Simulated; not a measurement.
# Ta4N3: relaxing cell and atoms

The task, for Ta4N3: one run (relaxing cell and atoms).

Computed with an electronic-structure code (DFT PBE, scalar-relativistic, plane waves, PAW, unless a step's input says otherwise).

### Step 1. Starting point

Symmetry: Pm-3m, No. 221, cubic system. Conventional cell: a = 4.410 Å, b = 4.410 Å, c = 4.410 Å, α = 90.00°, β = 90.00°, γ = 90.00°. Ta (site symmetry m-3m) is surrounded by 6 N at 2.21 Å. Ta (site symmetry 4/mmm) has 4 N at 2.21 Å in its first shell of neighbours. N (site symmetry 4/mmm) is surrounded by 6 Ta at 2.21 Å.

As a file:

```
Ta N
1.0
     0.00000    4.41000    4.41000
     4.41000    0.00000    4.41000
     4.41000    4.41000    0.00000
Ta N
8 6
Direct
  0.00000 0.00000 0.00000
  0.00000 0.00000 0.50000
  0.00000 0.50000 0.00000
  0.00000 0.50000 0.50000
  0.50000 0.00000 0.00000
  0.50000 0.00000 0.50000
  0.50000 0.50000 0.00000
  0.50000 0.50000 0.50000
  0.25000 0.25000 0.75000
  0.25000 0.75000 0.25000
  0.25000 0.75000 0.75000
  0.75000 0.25000 0.25000
  0.75000 0.25000 0.75000
  0.75000 0.75000 0.25000
```

### Step 2. Relaxing cell and atoms: Ta4N3, no spin

Input file input.yaml:

```yaml
crystal:
  lattice:
    - [0.0, 4.41, 4.41]
    - [4.41, 0.0, 4.41]
    - [4.41, 4.41, 0.0]
  atoms:
    - { symbol: Ta, position: [0.0, 0.0, 0.0] }
    - { symbol: Ta, position: [0.0, 0.0, 0.5] }
    - { symbol: Ta, position: [0.0, 0.5, 0.0] }
    - { symbol: Ta, position: [0.0, 0.5, 0.5] }
    - { symbol: Ta, position: [0.5, 0.0, 0.0] }
    - { symbol: Ta, position: [0.5, 0.0, 0.5] }
    - { symbol: Ta, position: [0.5, 0.5, 0.0] }
    - { symbol: Ta, position: [0.5, 0.5, 0.5] }
    - { symbol: "N", position: [0.25, 0.25, 0.75] }
    - { symbol: "N", position: [0.25, 0.75, 0.25] }
    - { symbol: "N", position: [0.25, 0.75, 0.75] }
    - { symbol: "N", position: [0.75, 0.25, 0.25] }
    - { symbol: "N", position: [0.75, 0.25, 0.75] }
    - { symbol: "N", position: [0.75, 0.75, 0.25] }
scf:
  occupations: { method: gaussian, width: 0.2 }
output:
  forces: true
  stress: true
  eigenvalues: true
  write_density: true
  write_potential: true
  elf: true
  volumetric_format: npy
kpoints:
  mp_grid: { grid: [12, 12, 12] }
hamiltonian:
  xc: pbe
relax:
  f_tol: 0.003
  max_steps: 60
  cell: { stress_tol: 0.05 }
```

Launch:

```console
$ dft run input.yaml --threads 8 --pin off --max-ram 24576MiB --backend cpu --events-out ev --progress --plain --runs-dir out
```

The program printed:

```text
Warning: RAYON_NUM_THREADS=8 ignored (pool sized by the plan → 8); use --threads N
Engine: dft, x86_64-unknown-linux-gnu
Pseudopotentials: kind: paw
Pseudopotential: Ta, paw, valence charge 13, recommended cutoff 420 eV (normal), Ta.paw
Pseudopotential: N, paw, valence charge 5, recommended cutoff 420 eV (normal), N.paw
Functional definition: PBE
  parameter kappa = 0.804
  parameter beta = 0.06672455060314922
  exchange = pbe_x(kappa = kappa, mu = beta*pi^2/3)
  correlation = pbe_c(beta = beta)
Crystal: 14 atoms, lattice volume = 171.532 Å³
Basis set: ecut = 420 eV, 3383 PW (Γ), exchange–correlation on 90×90×90 points (8 copies of the dense FFT grid, shifted against one another)
Bands: 81, of which v1, the nominal top of the filled ones, is band 67 counted from 1 (66 counted from 0)
Symmetry: 96 space group operations
Space group: Pm-3m (ITA 221), of the structure as read, at distance tolerance 5.6e-5 Å
k-points: 72 of 1728
Non-local potential: Ta, projectors of the file, l = 0: 3, l = 1: 2, l = 2: 2, l = 3: 1
Non-local potential: N, projectors of the file, l = 0: 2, l = 1: 2, l = 2: 1
PAW form: soft (Blöchl's): semilocal exchange-correlation on the pseudo side does not see the compensation charge
PAW one-centre angular grid: Ta, 590 points (default); XC on 64 Gauss nodes
PAW one-centre angular grid: N, 110 points (default); XC on 64 Gauss nodes
Initial density: superposition of atomic densities (neutral atoms: chi_scale 0, normalization atom), corrected by the library's trained network
Initial wavefunctions: pseudopotential atomic-orbital guess
Functional: x = pbe(κ = 0.804, μ = 0.2195149727645171), c = pbe(β = 0.06672455060314922)
SCF iter   1: F=—  HF=-81774.410004 eV  |F-HF|=—  |Δ(HF+E_count)|=         —  Δρ=1.06e-2  dr2=4.66e-1  ethr=1.77e-3  ⟨swp⟩=5.6  Hψ=21924  notcnv=0
preconditioner: auto → Kerker (q_TF=auto, 2.618 Å⁻¹)  [metal: Δε(μ)=0.005 eV  Ē_g=8.628 eV  σ=0.200 eV  W_gap=0.02  n_scr=58 (ndim 8)  ℏωp=23.7 eV  f_vac=0.000  D(μ)=5.68/eV (n_scr^D=50)]
SCF iter   2: F=—  HF=-81774.351615 eV  |F-HF|=—  |Δ(HF+E_count)|=   5.84e-2  Δρ=6.05e-3  dr2=1.49e-1  ethr=3.48e-4  ⟨swp⟩=1.0  Hψ=6768  notcnv=0  defer=2
SCF iter   3: F=—  HF=-81774.324816 eV  |F-HF|=—  |Δ(HF+E_count)|=   2.68e-2  Δρ=7.66e-4  dr2=6.82e-4  ethr=1.11e-4  ⟨swp⟩=2.0  Hψ=7262  notcnv=0  defer=2
SCF iter   4: F=—  HF=-81774.324754 eV  |F-HF|=—  |Δ(HF+E_count)|=   6.19e-5  Δρ=1.58e-4  dr2=3.36e-5  ethr=5.09e-7  ⟨swp⟩=2.0  Hψ=9957  notcnv=0  defer=2
SCF iter   5: F=—  HF=-81774.324927 eV  |F-HF|=—  |Δ(HF+E_count)|=   1.73e-4  Δρ=5.44e-5  dr2=4.60e-6  ethr=2.51e-8  ⟨swp⟩=2.0  Hψ=8346  notcnv=0  defer=2
SCF iter   6: F=—  HF=-81774.324926 eV  |F-HF|=—  |Δ(HF+E_count)|=   8.33e-7  Δρ=1.15e-5  dr2=3.00e-7  ethr=3.43e-9  ⟨swp⟩=2.0  Hψ=7903  notcnv=0  defer=2
SCF iter   7: F=-81774.324926 eV  HF=-81774.324926 eV  |F-HF|=9.23e-9  |Δ(HF+E_count)|=   4.20e-8  Δρ=2.68e-6  dr2=1.66e-8  ethr=7.46e-11  ⟨swp⟩=16.1  Hψ=40279  notcnv=0
SCF 1 converged in 7 iterations: F = -81774.324926 eV  dr2 = 1.66e-8
relax step   1: F+E_penalty+E_count = -81774.32492619 eV  Δ(F+E_penalty+E_count) = +0.000e0 eV  max|allowed force component| = 5.584e-29 eV/Å  Δτ_max = 0.0000 Å  P = -6.888 GPa  Ω = 171.532 Å³  (7 SCF iters, dr2 threshold 1.00e-7 eV, accepted)
[... from here on, the SCF cycles and remarks between the steps are left out ...]
relax step   2: F+E_penalty+E_count = -81774.38400242 eV  Δ(F+E_penalty+E_count) = -5.908e-2 eV  max|allowed force component| = 1.453e-28 eV/Å  Δτ_max = 0.0000 Å  P = +5.262 GPa  Ω = 164.858 Å³  energy of the carried Pulay correction = +1.631e-2 eV  (6 SCF iters, dr2 threshold 1.40e-6 eV, accepted)
relax step   3: F+E_penalty+E_count = -81774.42096734 eV  Δ(F+E_penalty+E_count) = -3.696e-2 eV  max|allowed force component| = 1.612e-28 eV/Å  Δτ_max = 0.0000 Å  P = -0.196 GPa  Ω = 167.684 Å³  energy of the carried Pulay correction = +9.328e-3 eV  (6 SCF iters, dr2 threshold 1.40e-6 eV, accepted)
relax step   4: F+E_penalty+E_count = -81774.42129244 eV  Δ(F+E_penalty+E_count) = -3.251e-4 eV  max|allowed force component| = 3.042e-29 eV/Å  Δτ_max = 0.0000 Å  P = -0.000 GPa  Ω = 167.578 Å³  energy of the carried Pulay correction = +9.588e-3 eV  (6 SCF iters, accepted)
relax step   5: F+E_penalty+E_count = -81774.41271579 eV  Δ(F+E_penalty+E_count) = +8.577e-3 eV  max|allowed force component| = 2.242e-29 eV/Å  Δτ_max = 0.0000 Å  P = -0.083 GPa  Ω = 167.578 Å³  stress off target by 8.26e-2 GPa  SCF on the basis re-selected at this cell (its energy is not comparable with the rows above)  (9 SCF iters)
relax step   6: F+E_penalty+E_count = -81774.41283704 eV  Δ(F+E_penalty+E_count) = -1.213e-4 eV  max|allowed force component| = 2.667e-29 eV/Å  Δτ_max = 0.0000 Å  P = -0.000 GPa  Ω = 167.533 Å³  energy of the carried Pulay correction = +1.097e-4 eV  (6 SCF iters, accepted)
relax step   7: F+E_penalty+E_count = -81774.41268886 eV  Δ(F+E_penalty+E_count) = +1.482e-4 eV  max|allowed force component| = 7.428e-29 eV/Å  Δτ_max = 0.0000 Å  P = -0.001 GPa  Ω = 167.533 Å³  stress off target by 7.71e-4 GPa  SCF on the basis re-selected at this cell (its energy is not comparable with the rows above)  (7 SCF iters)
basis re-selected at this cell: Δ(F+E_penalty+E_count) = +1.482e-4 eV, ΔP = -0.001 GPa vs the last step (what re-selecting the basis moved, of the pressure what is left beyond the Pulay correction that the steps carried, after the strain that the cell walked since its last selection, with what the two solves' SCF thresholds leave and, on support functions, any second-order correction that the steps lacked; it is no measure of the basis error at this ecutwfc). This SCF's stress stands 7.71e-4 GPa from its target on what of the cell is left free (relax.cell.stress_tol is 5.00e-2 GPa) and its largest allowed force component is 7.43e-29 eV/Å (relax.f_tol is 3.00e-3 eV/Å): within both
SCF converged after 7 iterations
Free energy (F): -81774.412689 eV
Harris-Foulkes:  -81774.412689 eV  (|F-HF|=2.91e-11)
Internal energy: -81774.300049 eV  (E = F + TS)
E sigma→0 (E₀):  -81774.356369 eV
Entropy (-TS):   -0.112639 eV (-8.046 meV/atom)
Fermi energy:    20.214660 eV
--- Per-component energies (eV) ---
  E_band       = -563.552700
  E_kinetic    = 3733.484384
  E_local      = -4946.335323  (includes V_loc(G=0)·N_el)
  E_nonlocal   = 387.211785
  E_hartree    = 1693.456428
  E_xc         = -2116.596585
  E_vxc        = -2102.483197  (∫ρ·V_xc dr)
  E_paw        = -67938.961516  (= ΣΔE_a)
  E_vpaw       = -1022.345005  (= ΣTr[D̂ρ^β])
  E_aug_tail   = 0.001800  (compensation charges beyond the density's cutoff)
  E_ewald      = -12586.561023
  E_smearing   = -0.112639  (= −TS)
  E_closure    = 0.000000  (closes the sum)
  Σ components = -81774.412689   (vs F -81774.412689, Δ=0.00e0)
--- Forces (eV/Å), atoms counted from 1 ---
  atom   1  Ta     0.00000000    -0.00000000    -0.00000000
  atom   2  Ta     0.00000000    -0.00000000     0.00000000
  atom   3  Ta     0.00000000    -0.00000000     0.00000000
  atom   4  Ta     0.00000000    -0.00000000     0.00000000
  atom   5  Ta     0.00000000     0.00000000     0.00000000
  atom   6  Ta     0.00000000    -0.00000000     0.00000000
  atom   7  Ta     0.00000000    -0.00000000    -0.00000000
  atom   8  Ta     0.00000000    -0.00000000     0.00000000
  atom   9  N     -0.00000000     0.00000000     0.00000000
  atom  10  N     -0.00000000     0.00000000    -0.00000000
  atom  11  N      0.00000000     0.00000000     0.00000000
  atom  12  N      0.00000000    -0.00000000     0.00000000
  atom  13  N     -0.00000000     0.00000000     0.00000000
  atom  14  N     -0.00000000    -0.00000000    -0.00000000
  max |Σ_I F_I| component: 1.38e-28 eV/Å
--- Stress (GPa, compression-positive) ---
       -0.000771       0.000000       0.000000
        0.000000      -0.000771       0.000000
        0.000000       0.000000      -0.000771
  P = ⅓ Tr σ = -0.0008 GPa (-0.008 kbar)
--- Band table (eV; the first three rows and the last of 72) ---
  k-point 0: bands = ["-49.1848", "-49.1833", "-48.2559", "-48.2191", "-48.2191", "-48.2191", "-48.2003", "-48.2003", "-16.0090", "-16.0090", "-16.0090", "-15.8880", "-15.8880", "-15.8880", "-15.0684", "-15.0684", "-15.0684", "-15.0252", "-15.0252", "-15.0252", "-14.9375", "-14.9375", "-14.9375", "-14.8881", "-14.7247", "-14.7247", "-14.7247", "-14.3671", "-14.3671", "-14.3671", "-14.2654", "-14.2654", "2.0133", "2.9653", "2.9653", "4.8144", "4.8144", "4.8144", "10.1892", "10.9390", "10.9390", "10.9390", "12.8535", "12.8535", "13.1770", "13.1770", "13.1770", "14.4362", "14.4362", "14.4362", "14.7933", "15.5618", "15.5618", "15.5618", "16.0869", "16.0869", "16.0869", "16.5103", "16.5103", "16.5103", "18.4080", "18.4080", "18.4080", "19.0999", "19.0999", "19.0999", "19.8645", "21.1213", "21.1213", "22.4236", "22.4236", "22.4236", "22.9033", "22.9033", "22.9565", "23.1654", "23.3608", "23.3608", "23.3608", "23.4889", "23.6152"]
[... 3 lines left out ...]
--- Relaxed structure (5 steps of the walk, 5 accepted, 2 SCFs on fresh bases) ---
  F+E_penalty+E_count = -81774.41268886 eV   max|allowed force component| = 7.428e-29 eV/Å   (the final SCF, on the basis selected at the relaxed cell)
  cell:  # Å, volume = 167.5333 Å³
    - [2.2527664281963326e-34, 4.375459909814629, 4.375459909814629]
    - [4.375459909814629, 1.0114562803774048e-34, 4.375459909814629]
    - [4.375459909814629, 4.375459909814629, 1.2738430082238969e-34]
  atoms:
    - { symbol: Ta, position: [1.8382035663700404e-34, -9.51768366288968e-35, -1.6346492222882807e-35] }
    - { symbol: Ta, position: [1.559401014231726e-36, 1.559401014231726e-36, 0.5] }
    - { symbol: Ta, position: [0.0, 0.5, 0.0] }
    - { symbol: Ta, position: [0.0, 0.5, 0.5] }
    - { symbol: Ta, position: [0.5, 0.0, 0.0] }
    - { symbol: Ta, position: [0.5, 0.0, 0.5] }
    - { symbol: Ta, position: [0.5, 0.5, 0.0] }
    - { symbol: Ta, position: [0.5, 0.5, 0.5] }
    - { symbol: N, position: [0.25, 0.25, 0.75] }
    - { symbol: N, position: [0.25, 0.75, 0.25] }
    - { symbol: N, position: [0.25, 0.75, 0.75] }
    - { symbol: N, position: [0.75, 0.25, 0.25] }
    - { symbol: N, position: [0.75, 0.25, 0.75] }
    - { symbol: N, position: [0.75, 0.75, 0.25] }
```

Run time: 2.2 min. Hardware: 8 threads of Intel Xeon at 2.50GHz (Skylake/Cascade Lake), shared host; peak memory 1.4 GiB.

Relaxation path:

| step | E - E(step 1) (eV/cell) | largest force component (eV/Å) | pressure (GPa) | volume (Å³) |
| --- | --- | --- | --- | --- |
| 1 | 0.0000 | 0.0000 | -6.89 | 171.53 |
| 2 | -0.0591 | 0.0000 | 5.26 | 164.86 |
| 3 | -0.0960 | 0.0000 | -0.20 | 167.68 |
| 4 | -0.0964 | 0.0000 | 0.00 | 167.58 |
| 5 | -0.0878 | 0.0000 | -0.08 | 167.58 |
| 6 | -0.0879 | 0.0000 | 0.00 | 167.53 |
| 7 | -0.0878 | 0.0000 | 0.00 | 167.53 |

Step 1 is the start. Steps 5, 7 each repeat the geometry before them on a plane-wave basis chosen anew, so the energy can jump there without any move.

|  | before | after | change |
| --- | --- | --- | --- |
| a (Å) | 6.237 | 6.188 | -0.8 % |
| b (Å) | 6.237 | 6.188 | -0.8 % |
| c (Å) | 6.237 | 6.188 | -0.8 % |
| volume (Å³/atom) | 12.25 | 11.97 | -2.3 % |
| shortest distance (Å) | 2.205 | 2.188 | -0.8 % |
| space group (0.01 Å) | Pm-3m | Pm-3m | same |

The run keeps the 96 symmetry operations of the start, so it could not have lowered the symmetry.

Density in a lattice plane of the grid's cell (edges 6.19 and 6.19 Å, at 0.000 of the third edge), which holds Ta.

Ten even steps from ' ' (0.22 e/Å³) to '@' (4.38 e/Å³):
```
@@@@@@++..        ..++@@@@@@@@++..        ..++%%
##%%%%++..          ..--##%%%%++::          ..==
..----::..              ..----::..              
                                                
                                                
                                                
..              ..::----..              ..::--::
##==..          ..++##%%##==..          ::++##%%
@@@@++..        ..**@@@@@@@@++..        ..**@@@@
##@@%%==          ==@@@@##@@@@==          ==%%@@
@@@@@@**..        ..++@@@@@@@@**..        ..++@@
##%%##++::          ..==##%%##++..          ..==
..::--::..              ..----::..              
                                                
                                                
                                                
..              ..::----..              ..::----
##==..          ::++%%%%##--..          ..++%%%%
@@%%++..        ..++@@@@@@@@++..        ..++@@@@
**@@%%==          ==@@@@##@@@@==          ==%%@@
```
Columns run along the first of these edges and rows up along the second, over one cell in 24 and 20 even steps from the bottom left corner. Atoms in the plane (fractional): Ta at (0.00, 1.00), Ta at (1.00, 0.50), Ta at (0.50, 0.00), Ta at (0.50, 0.50).

ELF in the same plane.

Values, 12 rows by 12 columns:
```
0.68 0.70 0.42 0.19 0.18 0.41 0.66 0.70 0.39 0.18 0.19 0.42
0.24 0.42 0.22 0.20 0.30 0.20 0.27 0.47 0.24 0.21 0.31 0.19
0.18 0.19 0.20 0.19 0.18 0.20 0.29 0.32 0.32 0.31 0.21 0.18
0.22 0.18 0.30 0.18 0.19 0.40 0.27 0.32 0.53 0.32 0.24 0.39
0.71 0.41 0.20 0.20 0.40 0.72 0.69 0.47 0.32 0.32 0.47 0.70
0.02 0.66 0.27 0.29 0.27 0.69 0.06 0.69 0.27 0.29 0.27 0.66
0.71 0.70 0.47 0.32 0.32 0.47 0.69 0.72 0.40 0.20 0.20 0.41
0.22 0.39 0.24 0.32 0.53 0.32 0.27 0.40 0.19 0.18 0.30 0.18
0.18 0.18 0.21 0.31 0.32 0.32 0.29 0.20 0.18 0.19 0.20 0.19
0.24 0.19 0.31 0.21 0.24 0.47 0.27 0.20 0.30 0.20 0.22 0.42
0.68 0.42 0.19 0.18 0.39 0.70 0.66 0.41 0.18 0.19 0.42 0.70
0.00 0.68 0.24 0.18 0.22 0.71 0.02 0.71 0.22 0.18 0.24 0.68
```
Columns run along the first of these edges and rows up along the second, over one cell in 12 and 12 even steps from the bottom left corner. Atoms in the plane (fractional): Ta at (0.00, 1.00), Ta at (1.00, 0.50), Ta at (0.50, 0.00), Ta at (0.50, 0.50).

Both are smooth fields of the valence electrons: close to the nuclei they are not physical.

Outside the cores ELF peaks at 0.81 in the shell around N, 0.6 Å from N; 0.54 between the atoms, 1.8 Å from Ta.

### Step 3. Summary of results

| step | volume (Å³/atom) | pressure (GPa) | energy (eV) | gap on the mesh (eV) | time |
| --- | --- | --- | --- | --- | --- |
| 2 | 11.97 | 0.0 | -81774.356 | 0.00 | 2.2 min |

| quantity | value |
| --- | --- |
| relaxed cell, step 2 (conventional) | a = 4.375 Å, b = 4.375 Å, c = 4.375 Å, α = 90.00°, β = 90.00°, γ = 90.00° |

**Reading.** Spin-orbit coupling is left out for Ta.
